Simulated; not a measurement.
# CH6AlFOSi: geometry optimisation

Aim: relax CH6AlFOSi at this level.

Computed with an electronic-structure code. Level: RKS wB97M-V/def2-SVP.

### 1 The starting structure

SMILES `[CH3][AlH][SiH](O)F`, 11 atoms, charge 0, spin multiplicity 1.

Atoms are counted from 1 here; the program's logs count them from 0.

Bond lengths: C1–Al2 1.971 Å, C1–H6 1.112 Å, C1–H7 1.109 Å, C1–H8 1.113 Å, Al2–Si3 2.474 Å, Al2–H9 1.607 Å, Si3–O4 1.686 Å, Si3–F5 1.657 Å, Si3–H10 1.503 Å, O4–H11 0.974 Å. Angles: Al2–C1–H6 110.2°, Al2–C1–H7 114.6°, Al2–C1–H8 110.4°, H6–C1–H7 107.6°, H6–C1–H8 105.9°, H7–C1–H8 107.7°, C1–Al2–Si3 118.0°, C1–Al2–H9 119.1°, Si3–Al2–H9 122.8°, Al2–Si3–O4 110.5°, Al2–Si3–F5 105.6°, Al2–Si3–H10 120.6°, O4–Si3–F5 109.5°, O4–Si3–H10 103.3°, F5–Si3–H10 107.0°, Si3–O4–H11 114.5°.

Geometry (Å):

```xyz
11
charge 0, multiplicity 1
C    -1.4294    0.6492   -1.1944
Al    0.2146   -0.4305   -1.0651
Si    1.4042   -0.4819    1.1032
O     0.3042   -0.5685    2.3775
F     2.2390    0.9465    1.1884
H    -1.3339    1.3997   -2.0096
H    -1.6969    1.1947   -0.2663
H    -2.2944    0.0064   -1.4706
H     0.7266   -1.2345   -2.3588
H     2.3816   -1.5811    1.4132
H    -0.4502    0.0428    2.3029
```

### 2 Relaxation

input.yaml

```yaml
crystal:
  periodic: [false, false, false]
  atoms:
    - { symbol: C, position_ang: [-1.429387, 0.649247, -1.194352] }
    - { symbol: Al, position_ang: [0.214625, -0.430464, -1.065058] }
    - { symbol: Si, position_ang: [1.404222, -0.481947, 1.103182] }
    - { symbol: O, position_ang: [0.304165, -0.568491, 2.377529] }
    - { symbol: F, position_ang: [2.238956, 0.946455, 1.188443] }
    - { symbol: H, position_ang: [-1.333905, 1.39972, -2.009615] }
    - { symbol: H, position_ang: [-1.696898, 1.194744, -0.266277] }
    - { symbol: H, position_ang: [-2.294417, 0.006422, -1.470639] }
    - { symbol: H, position_ang: [0.726642, -1.234458, -2.358757] }
    - { symbol: H, position_ang: [2.381627, -1.581074, 1.413203] }
    - { symbol: H, position_ang: [-0.450229, 0.042847, 2.302941] }
basis:
  gaussian: { orbitals: def2-SVP }
hamiltonian:
  xc: { name: wB97M-V }
output:
  forces: true
relax:
  f_tol: 0.003
  max_steps: 120
```

Run with:

```
dft run input.yaml --threads 1 --pin off --max-ram 2560MiB --backend cpu --events-out ev --progress --plain --runs-dir out
```

Output:

```text
Warning: RAYON_NUM_THREADS=1 ignored (pool sized by the plan → 1); use --threads N
The last accepted step is kept in <dir> (removed where the run ends without a failure and the disk answers)
Engine: dft, x86_64-unknown-linux-gnu
Functional definition: wB97M-V
  parameter omega = 0.3/bohr
  parameter cx = 0.15
  parameter cx01 = 1.007
  parameter cx10 = 0.259
  parameter css00 = 0.443
  parameter css04 = -1.437
  parameter css10 = -4.535
  parameter css20 = -3.390
  parameter css43 = 4.278
  parameter cos00 = 1.000
  parameter cos10 = 1.358
  parameter cos20 = 2.924
  parameter cos21 = -8.812
  parameter cos60 = -1.390
  parameter cos61 = 9.142
  parameter b = 6.0
  parameter c = 0.01
  gx(w, u) = 1 - cx + cx01*u + cx10*w
  gss(w, u) = css00 + css04*u^4 + css10*w + css20*w^2 + css43*w^4*u^3
  gos(w, u) = cos00 + cos10*w + (cos20 + cos21*u)*w^2 + (cos60 + cos61*u)*w^6
  exchange = spin_sum(e_x_unif_sr(omega)*gx(b97_w, b97_u_x)) + cx*exact_x_sr(omega) + exact_x_lr(omega)
  correlation = spin_sum(e_c_pw_mod_same_spin*gss(b97_w, b97_u_same))
      + integral(e_c_pw_mod_opposite_spin*gos(b97_w_opposite, b97_u_opposite)) + vv10(b, c)
1109 factors; integrals over basis functions are off by at most 4.1e-4 eV
385 factors; integrals over basis functions are off by at most 7.2e-7 eV
mean field evaluation 1: about -20356.4945 eV, gradient 5.8e1 eV
mean field evaluation 2: about -20356.3790 eV, gradient 6.2e1 eV
mean field evaluation 4: about -20363.2848 eV, gradient 2.1e0 eV
mean field evaluation 8: about -20363.3044 eV, gradient 2.0e-1 eV
mean field evaluation 16: about -20363.3045 eV, gradient 7.0e-5 eV
mean field -20363.30452873 eV, -748.3376386872 hartree, gradient 2.2e-5 eV, S^2 0.000000; 0 other end points of the search recorded, 0 dependent functions left out
the calculation of the forces begins
reference -20363.30457877 eV, -748.3376405261 hartree; 28, 28 occupied and 80, 80 virtual orbitals, 1109 factors
relax step   1: F+E_penalty+E_count = -20363.30452873 eV  Δ(F+E_penalty+E_count) = +0.000e0 eV  max|allowed force component| = 4.568e-1 eV/Å  Δτ_max = 0.0000 Å  (29 SCF iters, accepted)
these checks for a lower state are left out or cut short: starts, cluster_reference, orbital_swaps, neighbouring_geometries, increment
1109 factors; integrals over basis functions are off by at most 4.0e-4 eV
385 factors; integrals over basis functions are off by at most 7.0e-7 eV
mean field -20363.32670777 eV, -748.3384537521 hartree, gradient 3.3e-5 eV, S^2 0.000000; 0 other end points of the search recorded, 0 dependent functions left out
the calculation of the forces begins
reference -20363.32675765 eV, -748.3384555850 hartree; 28, 28 occupied and 80, 80 virtual orbitals, 1109 factors
relax step   2: F+E_penalty+E_count = -20363.32670777 eV  Δ(F+E_penalty+E_count) = -2.218e-2 eV  max|allowed force component| = 2.740e-1 eV/Å  Δτ_max = 0.0358 Å  (31 SCF iters, accepted)
these checks for a lower state are left out or cut short: starts, cluster_reference, orbital_swaps, neighbouring_geometries, increment
1109 factors; integrals over basis functions are off by at most 4.0e-4 eV
385 factors; integrals over basis functions are off by at most 7.0e-7 eV
mean field -20363.33014904 eV, -748.3385802164 hartree, gradient 3.8e-5 eV, S^2 0.000000; 0 other end points of the search recorded, 0 dependent functions left out
the calculation of the forces begins
reference -20363.33019892 eV, -748.3385820495 hartree; 28, 28 occupied and 80, 80 virtual orbitals, 1109 factors
relax step   3: F+E_penalty+E_count = -20363.33014904 eV  Δ(F+E_penalty+E_count) = -3.441e-3 eV  max|allowed force component| = 8.774e-2 eV/Å  Δτ_max = 0.0152 Å  (30 SCF iters, accepted)
these checks for a lower state are left out or cut short: starts, cluster_reference, orbital_swaps, neighbouring_geometries, increment
1109 factors; integrals over basis functions are off by at most 4.0e-4 eV
385 factors; integrals over basis functions are off by at most 7.0e-7 eV
mean field evaluation 32: about -20363.3299 eV, gradient 2.3e-5 eV
mean field -20363.32993017 eV, -748.3385721729 hartree, gradient 4.4e-5 eV, S^2 0.000000; 0 other end points of the search recorded, 0 dependent functions left out
the calculation of the forces begins
reference -20363.32998009 eV, -748.3385740073 hartree; 28, 28 occupied and 80, 80 virtual orbitals, 1109 factors
relax step   4: F+E_penalty+E_count = -20363.32993017 eV  Δ(F+E_penalty+E_count) = +2.189e-4 eV  max|allowed force component| = 9.623e-2 eV/Å  Δτ_max = 0.0202 Å  (28 SCF iters, rejected (line search))
these checks for a lower state are left out or cut short: starts, cluster_reference, orbital_swaps, neighbouring_geometries, increment
1109 factors; integrals over basis functions are off by at most 4.0e-4 eV
385 factors; integrals over basis functions are off by at most 7.0e-7 eV
mean field -20363.33088121 eV, -748.3386071229 hartree, gradient 4.1e-5 eV, S^2 0.000000; 0 other end points of the search recorded, 0 dependent functions left out
the calculation of the forces begins
reference -20363.33093112 eV, -748.3386089573 hartree; 28, 28 occupied and 80, 80 virtual orbitals, 1109 factors
relax step   5: F+E_penalty+E_count = -20363.33088121 eV  Δ(F+E_penalty+E_count) = -7.322e-4 eV  max|allowed force component| = 1.676e-2 eV/Å  Δτ_max = 0.0096 Å  (30 SCF iters, accepted)
these checks for a lower state are left out or cut short: starts, cluster_reference, orbital_swaps, neighbouring_geometries, increment
1109 factors; integrals over basis functions are off by at most 4.0e-4 eV
385 factors; integrals over basis functions are off by at most 7.0e-7 eV
mean field -20363.33096253 eV, -748.3386101116 hartree, gradient 3.9e-5 eV, S^2 0.000000; 0 other end points of the search recorded, 0 dependent functions left out
the calculation of the forces begins
reference -20363.33101248 eV, -748.3386119470 hartree; 28, 28 occupied and 80, 80 virtual orbitals, 1109 factors
relax step   6: F+E_penalty+E_count = -20363.33096253 eV  Δ(F+E_penalty+E_count) = -8.133e-5 eV  max|allowed force component| = 2.600e-2 eV/Å  Δτ_max = 0.0208 Å  (28 SCF iters, accepted)
these checks for a lower state are left out or cut short: starts, cluster_reference, orbital_swaps, neighbouring_geometries, increment
1109 factors; integrals over basis functions are off by at most 4.0e-4 eV
385 factors; integrals over basis functions are off by at most 6.9e-7 eV
mean field -20363.33111381 eV, -748.3386156709 hartree, gradient 1.5e-5 eV, S^2 0.000000; 0 other end points of the search recorded, 0 dependent functions left out
the calculation of the forces begins
reference -20363.33116376 eV, -748.3386175066 hartree; 28, 28 occupied and 80, 80 virtual orbitals, 1109 factors
relax step   7: F+E_penalty+E_count = -20363.33111381 eV  Δ(F+E_penalty+E_count) = -1.513e-4 eV  max|allowed force component| = 6.677e-3 eV/Å  Δτ_max = 0.0084 Å  (25 SCF iters, accepted)
these checks for a lower state are left out or cut short: starts, cluster_reference, orbital_swaps, neighbouring_geometries, increment
1109 factors; integrals over basis functions are off by at most 4.0e-4 eV
385 factors; integrals over basis functions are off by at most 6.9e-7 eV
mean field -20363.33115709 eV, -748.3386172615 hartree, gradient 2.5e-5 eV, S^2 0.000000; 0 other end points of the search recorded, 0 dependent functions left out
the calculation of the forces begins
reference -20363.33120704 eV, -748.3386190973 hartree; 28, 28 occupied and 80, 80 virtual orbitals, 1109 factors
relax step   8: F+E_penalty+E_count = -20363.33115709 eV  Δ(F+E_penalty+E_count) = -4.328e-5 eV  max|allowed force component| = 7.487e-3 eV/Å  Δτ_max = 0.0082 Å  (25 SCF iters, accepted)
these checks for a lower state are left out or cut short: starts, cluster_reference, orbital_swaps, neighbouring_geometries, increment
1109 factors; integrals over basis functions are off by at most 4.0e-4 eV
385 factors; integrals over basis functions are off by at most 6.9e-7 eV
mean field -20363.33118860 eV, -748.3386184193 hartree, gradient 1.9e-5 eV, S^2 0.000000; 0 other end points of the search recorded, 0 dependent functions left out
the calculation of the forces begins
reference -20363.33123856 eV, -748.3386202554 hartree; 28, 28 occupied and 80, 80 virtual orbitals, 1109 factors
relax step   9: F+E_penalty+E_count = -20363.33118860 eV  Δ(F+E_penalty+E_count) = -3.151e-5 eV  max|allowed force component| = 7.388e-3 eV/Å  Δτ_max = 0.0115 Å  (26 SCF iters, accepted)
these checks for a lower state are left out or cut short: starts, cluster_reference, orbital_swaps, neighbouring_geometries, increment
1109 factors; integrals over basis functions are off by at most 4.1e-4 eV
385 factors; integrals over basis functions are off by at most 6.8e-7 eV
mean field evaluation 64: about -20363.3312 eV, gradient 5.3e-4 eV
mean field -20363.33120724 eV, -748.3386191045 hartree, gradient 1.1e-5 eV, S^2 0.000000; 0 other end points of the search recorded, 0 dependent functions left out
the calculation of the forces begins
reference -20363.33125721 eV, -748.3386209407 hartree; 28, 28 occupied and 80, 80 virtual orbitals, 1109 factors
relax step  10: F+E_penalty+E_count = -20363.33120724 eV  Δ(F+E_penalty+E_count) = -1.865e-5 eV  max|allowed force component| = 7.515e-3 eV/Å  Δτ_max = 0.0091 Å  (26 SCF iters, accepted)
these checks for a lower state are left out or cut short: starts, cluster_reference, orbital_swaps, neighbouring_geometries, increment
1109 factors; integrals over basis functions are off by at most 4.1e-4 eV
385 factors; integrals over basis functions are off by at most 6.8e-7 eV
mean field -20363.33122104 eV, -748.3386196118 hartree, gradient 1.2e-5 eV, S^2 0.000000; 0 other end points of the search recorded, 0 dependent functions left out
the calculation of the forces begins
reference -20363.33127101 eV, -748.3386214479 hartree; 28, 28 occupied and 80, 80 virtual orbitals, 1109 factors
relax step  11: F+E_penalty+E_count = -20363.33122104 eV  Δ(F+E_penalty+E_count) = -1.380e-5 eV  max|allowed force component| = 6.383e-3 eV/Å  Δτ_max = 0.0089 Å  (27 SCF iters, accepted)
these checks for a lower state are left out or cut short: starts, cluster_reference, orbital_swaps, neighbouring_geometries, increment
1109 factors; integrals over basis functions are off by at most 4.1e-4 eV
385 factors; integrals over basis functions are off by at most 6.8e-7 eV
mean field -20363.33122936 eV, -748.3386199173 hartree, gradient 1.6e-5 eV, S^2 0.000000; 0 other end points of the search recorded, 0 dependent functions left out
the calculation of the forces begins
reference -20363.33127932 eV, -748.3386217534 hartree; 28, 28 occupied and 80, 80 virtual orbitals, 1109 factors
relax step  12: F+E_penalty+E_count = -20363.33122936 eV  Δ(F+E_penalty+E_count) = -8.314e-6 eV  max|allowed force component| = 6.637e-3 eV/Å  Δτ_max = 0.0067 Å  (26 SCF iters, accepted)
these checks for a lower state are left out or cut short: starts, cluster_reference, orbital_swaps, neighbouring_geometries, increment
1109 factors; integrals over basis functions are off by at most 4.1e-4 eV
385 factors; integrals over basis functions are off by at most 6.8e-7 eV
mean field -20363.33123524 eV, -748.3386201335 hartree, gradient 2.5e-5 eV, S^2 0.000000; 0 other end points of the search recorded, 0 dependent functions left out
the calculation of the forces begins
reference -20363.33128520 eV, -748.3386219695 hartree; 28, 28 occupied and 80, 80 virtual orbitals, 1109 factors
relax step  13: F+E_penalty+E_count = -20363.33123524 eV  Δ(F+E_penalty+E_count) = -5.885e-6 eV  max|allowed force component| = 5.529e-3 eV/Å  Δτ_max = 0.0060 Å  (24 SCF iters, accepted)
these checks for a lower state are left out or cut short: starts, cluster_reference, orbital_swaps, neighbouring_geometries, increment
1109 factors; integrals over basis functions are off by at most 4.1e-4 eV
385 factors; integrals over basis functions are off by at most 6.8e-7 eV
mean field -20363.33123795 eV, -748.3386202330 hartree, gradient 1.4e-5 eV, S^2 0.000000; 0 other end points of the search recorded, 0 dependent functions left out
the calculation of the forces begins
reference -20363.33128790 eV, -748.3386220688 hartree; 28, 28 occupied and 80, 80 virtual orbitals, 1109 factors
relax step  14: F+E_penalty+E_count = -20363.33123795 eV  Δ(F+E_penalty+E_count) = -2.706e-6 eV  max|allowed force component| = 3.914e-3 eV/Å  Δτ_max = 0.0076 Å  (25 SCF iters, accepted)
these checks for a lower state are left out or cut short: starts, cluster_reference, orbital_swaps, neighbouring_geometries, increment
1109 factors; integrals over basis functions are off by at most 4.1e-4 eV
385 factors; integrals over basis functions are off by at most 6.8e-7 eV
mean field -20363.33124163 eV, -748.3386203682 hartree, gradient 3.2e-5 eV, S^2 0.000000; 0 other end points of the search recorded, 0 dependent functions left out
the calculation of the forces begins
reference -20363.33129158 eV, -748.3386222040 hartree; 28, 28 occupied and 80, 80 virtual orbitals, 1109 factors
relax step  15: F+E_penalty+E_count = -20363.33124163 eV  Δ(F+E_penalty+E_count) = -3.678e-6 eV  max|allowed force component| = 1.377e-3 eV/Å  Δτ_max = 0.0016 Å  (22 SCF iters, accepted)
1109 factors; integrals over basis functions are off by at most 4.1e-4 eV
385 factors; integrals over basis functions are off by at most 6.8e-7 eV
mean field evaluation 96: about -20363.3230 eV, gradient 5.3e-2 eV
mean field -20363.33124163 eV, -748.3386203682 hartree, gradient 3.2e-5 eV, S^2 0.000000; 1 other end points of the search recorded, 0 dependent functions left out
the calculation of the forces begins
reference -20363.33129158 eV, -748.3386222040 hartree; 28, 28 occupied and 80, 80 virtual orbitals, 1109 factors
Total energy: -20363.33129158 eV, -748.3386222040 hartree
Atom 0 at    -1.435995     0.629152    -1.194946 Å, force    -0.001117     0.000382     0.000859 eV/Å
Atom 1 at     0.216236    -0.411323    -1.057608 Å, force     0.000095     0.000085    -0.000887 eV/Å
Atom 2 at     1.388302    -0.488847     1.098563 Å, force     0.000414     0.000732     0.001377 eV/Å
Atom 3 at     0.309884    -0.526242     2.369948 Å, force     0.000210     0.001035    -0.001372 eV/Å
Atom 4 at     2.269541     0.893654     1.175947 Å, force    -0.000382    -0.000928     0.000070 eV/Å
Atom 5 at    -1.342762     1.393955    -1.984652 Å, force     0.000410    -0.000359     0.000444 eV/Å
Atom 6 at    -1.730822     1.144933    -0.268677 Å, force     0.000033    -0.000247    -0.000785 eV/Å
Atom 7 at    -2.277659    -0.016562    -1.498894 Å, force     0.000329     0.000250    -0.000304 eV/Å
Atom 8 at     0.767869    -1.170547    -2.336435 Å, force    -0.000017    -0.000365    -0.000129 eV/Å
Atom 9 at     2.320324    -1.607180     1.382726 Å, force    -0.000287     0.000262    -0.000174 eV/Å
Atom 10 at    -0.419516     0.102007     2.334629 Å, force     0.000312    -0.000846     0.000902 eV/Å
Dipole moment:    -0.471042     0.043357    -0.252617 e Å
```

It took 3.3 min on 1 thread of Intel Xeon Platinum 8375C at 2.90GHz (Ice Lake), shared host; peak memory 0.38 GiB.

Relaxation path:

| step | energy from step 1 (eV) | largest force component (eV/Å) |
| --- | --- | --- |
| 1 | 0.0000 | 0.4568 |
| 2 | -0.0222 | 0.2740 |
| 3 | -0.0256 | 0.0877 |
| 4 | -0.0254 | 0.0962 |
| 5 | -0.0264 | 0.0168 |
| 6 | -0.0264 | 0.0260 |
| 7 | -0.0266 | 0.0067 |
| 8 | -0.0266 | 0.0075 |
| 9 | -0.0267 | 0.0074 |
| 10 | -0.0267 | 0.0075 |
| 11 | -0.0267 | 0.0064 |
| 12 | -0.0267 | 0.0066 |
| 13 | -0.0267 | 0.0055 |
| 14 | -0.0267 | 0.0039 |
| 15 | -0.0267 | 0.0014 |

Bonds that changed most:

| bond | before (Å) | after (Å) | change (Å) |
| --- | --- | --- | --- |
| Al2–H9 | 1.607 | 1.586 | -0.021 |
| Si3–H10 | 1.503 | 1.483 | -0.020 |
| Al2–Si3 | 2.474 | 2.455 | -0.018 |
| Si3–O4 | 1.686 | 1.668 | -0.018 |
| Si3–F5 | 1.657 | 1.641 | -0.015 |
| C1–Al2 | 1.971 | 1.957 | -0.014 |
| O4–H11 | 0.974 | 0.963 | -0.011 |
| C1–H8 | 1.113 | 1.104 | -0.009 |

### 3 Outcome

| quantity | value |
| --- | --- |
| energy gained | 0.0267 eV |
| root mean square move | 0.052 Å |
| dipole moment | 2.58 D |

**Reading.** Bond lengths: C1–Al2 1.957 Å, C1–H6 1.103 Å, C1–H7 1.100 Å, C1–H8 1.104 Å, Al2–Si3 2.455 Å, Al2–H9 1.586 Å, Si3–O4 1.668 Å, Si3–F5 1.641 Å, Si3–H10 1.483 Å, O4–H11 0.963 Å. Angles: Al2–C1–H6 110.3°, Al2–C1–H7 114.6°, Al2–C1–H8 110.6°, H6–C1–H7 107.5°, H6–C1–H8 105.8°, H7–C1–H8 107.6°, C1–Al2–Si3 118.8°, C1–Al2–H9 119.4°, Si3–Al2–H9 121.8°, Al2–Si3–O4 111.2°, Al2–Si3–F5 105.7°, Al2–Si3–H10 119.5°, O4–Si3–F5 109.3°, O4–Si3–H10 104.1°, F5–Si3–H10 106.8°, Si3–O4–H11 116.6°. No frequencies were computed here.
